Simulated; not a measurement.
**The series with 30 electrons, Zn to Og⁸⁸⁺**

An exercise on one series of results from a longer session: the logs are not shown, and one member is left open.

Method: scalar-relativistic Kohn-Sham, r2SCAN, spin-unpolarised, spherical densities, finite nucleus. Code: a radial shooting solver on a logarithmic mesh, Libxc functionals.

### What is computed

| Item | Value |
| --- | --- |
| electrons | 30 |
| ions | Zn, Sr⁸⁺, Pd¹⁶⁺, Xe²⁴⁺, Sm³²⁺, Yb⁴⁰⁺, Pt⁴⁸⁺, Rn⁵⁶⁺, Pu⁶⁴⁺, No⁷²⁺, Ds⁸⁰⁺, Og⁸⁸⁺ |
| configuration | [Ar] 3d10 4s2 |

Outer shells as boxes (Hund's rule):

[Ar] 3d10 4s2
```
[Ar] core
3d [↑↓][↑↓][↑↓][↑↓][↑↓]
4s [↑↓]
```

Set-up of the first run:

Settings of this run:

```text
Z 30
configuration [Ar] 3d10 4s2
relativity scalar-relativistic
functional r2scan,r2scan
spin unpolarised
nucleus finite rms 3.9283 fm
c 137.035999084
```

Command:

```console
python run_ks.py task.json out
```

The same process makes all the runs of this session.

Among the steps run: Zn; Sr⁸⁺; Pd¹⁶⁺; Xe²⁴⁺; Sm³²⁺; Yb⁴⁰⁺; Pt⁴⁸⁺; Rn⁵⁶⁺; Pu⁶⁴⁺; No⁷²⁺; Ds⁸⁰⁺; Og⁸⁸⁺.

One of the session's tables, all rows but one given; the rest of the session is left out.

| ion | E (hartree) | ε(2p) (eV) | ε(3s) (eV) | ε(3p) (eV) | ε(3d) (eV) |
| --- | --- | --- | --- | --- | --- |
| Zn | -1796.29857 | -1011.7 | -133.52 | -86.065 | -10.461 |
| Sr⁸⁺ | -3161.53914 | -2061.2 | -469.17 | -389.22 | -257.67 |
| Pd¹⁶⁺ | -4951.03868 | -3583.0 | -1031.0 | -908.23 | -715.22 |
| Xe²⁴⁺ | -7179.86890 | -5573.3 | -1814.1 | -1633.8 | -1371.2 |
| Sm³²⁺ | -9869.4878 | -8042.3 | -2829.6 | -2568.8 | -2224.4 |
| Yb⁴⁰⁺ | -13048.2090 | -11005.1 | -4094.5 | -3718.9 | -3275.3 |
| Pt⁴⁸⁺ | -16753.1511 | -14480.1 | -5633.2 | -5091.5 | -4525.3 |
| Rn⁵⁶⁺ | -21032.8636 | -18489.4 | -7478.7 | -6695.7 | -5976.5 |
| Pu⁶⁴⁺ | -25953.0368 | -23059 | -9677.5 | -8542.4 | -7631.0 |
| No⁷²⁺ | ? | ? | ? | ? | ? |
| Ds⁸⁰⁺ | -38117.4689 | -34000 | -15431.5 | -13016.0 | -11561.0 |
| Og⁸⁸⁺ | -45680.8913 | -40443 | -19230.0 | -15674.6 | -13842.4 |

Q: Estimate the row for No⁷²⁺ from the others.

As computed: E (hartree): -31605.7850; ε(2p) (eV): -28218; ε(3s) (eV): -12296.5; ε(3p) (eV): -10644.3; ε(3d) (eV): -9491.5. In the column «E (hartree)» it lies between Ds⁸⁰⁺ (-38117.4689) and Pu⁶⁴⁺ (-25953.0368).

The configuration is held, so it need not be the ground state of every ion.

Time and hardware: 12 timed runs behind this needed 0.1 to 5.5 s of wall time each (median 0.11 s), on one thread of Arm Neoverse N1. The hosts were shared with other jobs.
